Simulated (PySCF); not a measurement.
# C4H5ClOSi: the cost of one run

The runs use PySCF 2.14.0, with density-fitted response routines of our own; the level of theory stands in each step. All values are computed, except where a source is named. Atoms count from 0, in the outputs and in this text.

### Step 1. Starting geometry

12 atoms, charge 0, multiplicity 1; geometry from: PBE0-D3(BJ)/def2-SVP.

Bonds of the start (Å): O0–C1 1.16, C1–C2 1.33, C2–Cl3 1.74, C2–C4 1.45, C4–C5 1.35, C5–Si6 1.86, C4–H7 1.10, C5–H8 1.10, Si6–H9 1.50, Si6–H10 1.50, Si6–H11 1.50.

### Step 2. Excited states and response: LDA/def2-SVPD

Job settings and geometry (Å):

```
{"job": {"kind": "uv", "xc": "LDA", "basis": "def2-SVPD", "ip": true}, "charge": 0, "multiplicity": 1}
O      3.890319    -0.183616    -1.152077
C      2.938243    -0.247084    -0.496741
C      1.839238    -0.317322     0.255090
Cl     2.097373    -0.778089     1.910945
C      0.513657    -0.023900    -0.255614
C     -0.624875    -0.065084     0.462074
Si    -2.290165     0.334581    -0.264051
H      0.489648     0.250249    -1.317517
H     -0.545527    -0.343780     1.520083
H     -2.112845     0.683994    -1.708266
H     -3.226734    -0.827754    -0.155094
H     -2.928425     1.489572     0.442339
```

With the program's defaults for keys left out, this is: TDDFT LDA/def2-SVPD, vertical, gas phase, core orbitals frozen in the response.

Launch:

```sh
OMP_NUM_THREADS=1 python probes_run.py task.json out
```

One launch serves the whole session: the jobs run in the order shown.

**Question.** How long does this first job take on 1 thread of Intel Xeon 6975P-C, shared host, and how much memory does it need?

About 39 s, with a peak of 0.69 GiB.
